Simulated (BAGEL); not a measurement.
# CH4BFO (SMILES CB(O)F): HF/6-31G(d) (density fitting with qzvpp-jkfit, spherical functions)

Aim: the vertical ionisation energy of CH4BFO at HF/6-31G* (density fitting with qzvpp-jkfit, spherical functions), from 2 runs. 

Program for the calculation: BAGEL 1.2.2.

**1. The molecule**

CH4BFO has 8 atoms, charge 0, and is taken as a singlet. As SMILES, `CB(O)F`. Geometry: relaxed at PBE0-D4/def2-TZVP. This is one conformer, not always the lowest.

Bond lengths: C1–B2 1.558 Å, B2–O3 1.353 Å, B2–F4 1.343 Å, C1–H5 1.094 Å, C1–H6 1.090 Å, C1–H7 1.094 Å, O3–H8 0.962 Å. Angles: C1–B2–O3 122.1°, C1–B2–F4 119.9°, O3–B2–F4 118.0°, B2–C1–H5 110.3°, B2–C1–H6 112.6°, B2–C1–H7 110.2°, B2–O3–H8 112.8°, H5–C1–H6 108.7°, H5–C1–H7 106.1°, H6–C1–H7 108.7°.

**2. The energy at HF/6-31G(d) (density fitting with qzvpp-jkfit, spherical functions)**

The input, job.json:

```json
{ "bagel": [

{
  "title": "molecule",
  "basis": "6-31gs.json",
  "df_basis": "qzvpp-jkfit",
  "angstrom": true,
  "geometry": [
    { "atom": "C", "xyz": [   -0.375600,    0.897500,   -0.278300 ] },
    { "atom": "B", "xyz": [    0.324600,   -0.465700,    0.003700 ] },
    { "atom": "O", "xyz": [   -0.051000,   -1.270300,    1.024700 ] },
    { "atom": "F", "xyz": [    1.335700,   -0.873300,   -0.779900 ] },
    { "atom": "H", "xyz": [   -0.786300,    0.909700,   -1.292400 ] },
    { "atom": "H", "xyz": [   -1.178800,    1.109000,    0.426900 ] },
    { "atom": "H", "xyz": [    0.352700,    1.713000,   -0.235500 ] },
    { "atom": "H", "xyz": [    0.471000,   -2.077000,    1.075000 ] }
  ]
},
{
  "title": "hf"
},
{
  "title": "print",
  "file": "orbitals.molden",
  "orbitals": true
}

]}
```

The basis set 6-31G* is read from a file made from the Basis Set Exchange's data (not shown).

The run is started by

```console
$ BAGEL_NUM_THREADS=1 BAGEL job.json > job.out
```

Output:

```text
* using 1 threads per process

  ===============================================================
  ===============================================================

  *** Geometry ***

  { "atom" : "C", "xyz" : [     -0.709781,      1.696029,     -0.525911 ] },
  { "atom" : "B", "xyz" : [      0.613405,     -0.880045,      0.006992 ] },
  { "atom" : "O", "xyz" : [     -0.096376,     -2.400519,      1.936402 ] },
  { "atom" : "F", "xyz" : [      2.524107,     -1.650298,     -1.473797 ] },
  { "atom" : "H", "xyz" : [     -1.485892,      1.719084,     -2.442282 ] },
  { "atom" : "H", "xyz" : [     -2.227609,      2.095706,      0.806724 ] },
  { "atom" : "H", "xyz" : [      0.666506,      3.237101,     -0.445031 ] },
  { "atom" : "H", "xyz" : [      0.890061,     -3.924961,      2.031456 ] },

  Number of auxiliary basis functions:      376

  Since a DF basis is specified, we compute 2- and 3-index integrals:
    o Being stored without compression. Storage requirement is 0.012 GB

  Number of basis functions:       64
  Number of electrons      :       32

    * METHOD: MOLECULE                             0.13

  *** RHF ***

  === Nuclear Repulsion ===
   112.6660374654

      * DIIS with orbital gradients will be used.

  === RHF iteration (6-31gs.json) ===
      0       -239.09125934          0.02644450           0.03
      1       -239.25048919          0.01496150           0.02
      2       -239.30786538          0.00183774           0.02
      3       -239.30908565          0.00049390           0.02
      4       -239.30917173          0.00009162           0.03
      5       -239.30917586          0.00003147           0.03
      6       -239.30917620          0.00001244           0.03
      7       -239.30917627          0.00000259           0.03
      8       -239.30917628          0.00000092           0.03
      9       -239.30917628          0.00000039           0.02
     10       -239.30917628          0.00000015           0.02
     11       -239.30917628          0.00000005           0.02
     12       -239.30917628          0.00000002           0.02
     13       -239.30917628          0.00000001           0.02
    * SCF iteration converged.

    * Permanent dipole moment:
           (   -0.058836,     0.180009,    -0.073627) a.u.

    * METHOD: HF                                   0.46

    * METHOD: PRINT                                0.01

  ===============================================================
```

It took 0.73 s on 1 thread of Arm Neoverse V1, shared host.

**3. The doublet cation, same level**

The input, input.json:

```json
{ "bagel": [

{
  "title": "molecule",
  "basis": "6-31gs.json",
  "df_basis": "qzvpp-jkfit",
  "angstrom": true,
  "geometry": [
    { "atom": "C", "xyz": [   -0.375600,    0.897500,   -0.278300 ] },
    { "atom": "B", "xyz": [    0.324600,   -0.465700,    0.003700 ] },
    { "atom": "O", "xyz": [   -0.051000,   -1.270300,    1.024700 ] },
    { "atom": "F", "xyz": [    1.335700,   -0.873300,   -0.779900 ] },
    { "atom": "H", "xyz": [   -0.786300,    0.909700,   -1.292400 ] },
    { "atom": "H", "xyz": [   -1.178800,    1.109000,    0.426900 ] },
    { "atom": "H", "xyz": [    0.352700,    1.713000,   -0.235500 ] },
    { "atom": "H", "xyz": [    0.471000,   -2.077000,    1.075000 ] }
  ]
},
{
  "title": "uhf",
  "charge": 1,
  "nopen": 1
},
{
  "title": "print",
  "file": "orbitals.molden",
  "orbitals": true
}

]}
```

The basis set 6-31G* is read from a file made from the Basis Set Exchange's data (not shown).

The run is started by

```console
$ BAGEL_NUM_THREADS=1 BAGEL input.json > input.out
```

Output:

```text
* using 1 threads per process

  ===============================================================
  ===============================================================

  *** Geometry ***

  { "atom" : "C", "xyz" : [     -0.709781,      1.696029,     -0.525911 ] },
  { "atom" : "B", "xyz" : [      0.613405,     -0.880045,      0.006992 ] },
  { "atom" : "O", "xyz" : [     -0.096376,     -2.400519,      1.936402 ] },
  { "atom" : "F", "xyz" : [      2.524107,     -1.650298,     -1.473797 ] },
  { "atom" : "H", "xyz" : [     -1.485892,      1.719084,     -2.442282 ] },
  { "atom" : "H", "xyz" : [     -2.227609,      2.095706,      0.806724 ] },
  { "atom" : "H", "xyz" : [      0.666506,      3.237101,     -0.445031 ] },
  { "atom" : "H", "xyz" : [      0.890061,     -3.924961,      2.031456 ] },

  Number of auxiliary basis functions:      376

  Since a DF basis is specified, we compute 2- and 3-index integrals:
    o Being stored without compression. Storage requirement is 0.012 GB

  Number of basis functions:       64
  Number of electrons      :       32

    * METHOD: MOLECULE                             0.13

  *** Open-shell HF ***

  === Nuclear Repulsion ===
   112.6660374654

      * DIIS with orbital gradients will be used.

  === UHF iteration (6-31gs.json) ===
      0       -238.65498542          0.05138168           0.05
      1       -238.79394126          0.03414002           0.05
      2       -238.83794946          0.02174499           0.05
      3       -238.86791341          0.00175260           0.05
      4       -238.86879659          0.00060155           0.05
      5       -238.86896086          0.00031303           0.05
      6       -238.86901342          0.00019065           0.05
      7       -238.86903722          0.00013012           0.05
      8       -238.86905028          0.00009122           0.05
      9       -238.86905949          0.00005065           0.06
     10       -238.86906237          0.00002902           0.05
     11       -238.86906363          0.00001406           0.06
     12       -238.86906388          0.00000862           0.06
     13       -238.86906395          0.00000367           0.05
     14       -238.86906396          0.00000216           0.05
     15       -238.86906396          0.00000156           0.05
     16       -238.86906396          0.00000108           0.05
     17       -238.86906397          0.00000079           0.05
     18       -238.86906397          0.00000064           0.05
     19       -238.86906397          0.00000041           0.05
     20       -238.86906397          0.00000022           0.05
     21       -238.86906397          0.00000016           0.05
     22       -238.86906397          0.00000008           0.05
     23       -238.86906397          0.00000004           0.05
     24       -238.86906397          0.00000003           0.05
     25       -238.86906397          0.00000002           0.05
     26       -238.86906397          0.00000001           0.05
     27       -238.86906397          0.00000001           0.05
     28       -238.86906397          0.00000001           0.05
    * SCF iteration converged.

    * S^2 (UHF) is 0.7567

    * Permanent dipole moment:
           (    0.727431,    -1.282828,     0.191173) a.u.

    * METHOD: UHF                                  1.61

    * METHOD: PRINT                                0.01

  ===============================================================
```

Wall time 1.9 s (1 thread of Arm Neoverse V1, shared host).

**4. Outcome**

Level: HF/6-31G* (density fitting with qzvpp-jkfit, spherical functions).

| quantity | value |
| --- | --- |
| singlet CH4BFO: total energy | -239.30918 Eh |
| singlet CH4BFO: dipole moment | 0.52 D |
| singlet CH4BFO: HOMO energy | -13.64 eV |
| singlet CH4BFO: LUMO energy | 5.55 eV |
| singlet CH4BFO: HOMO–LUMO gap | 19.19 eV |
| doublet cation: total energy | -238.86906 Eh |
| doublet cation: ⟨S²⟩ | 0.757 |
| vertical ionisation energy (to the doublet cation) | 11.976 eV |

What this shows: The vertical ionisation energy comes to 11.98 eV (1156 kJ/mol). The negative HOMO energy of the first species, 13.64 eV, lies 1.67 eV above that difference.
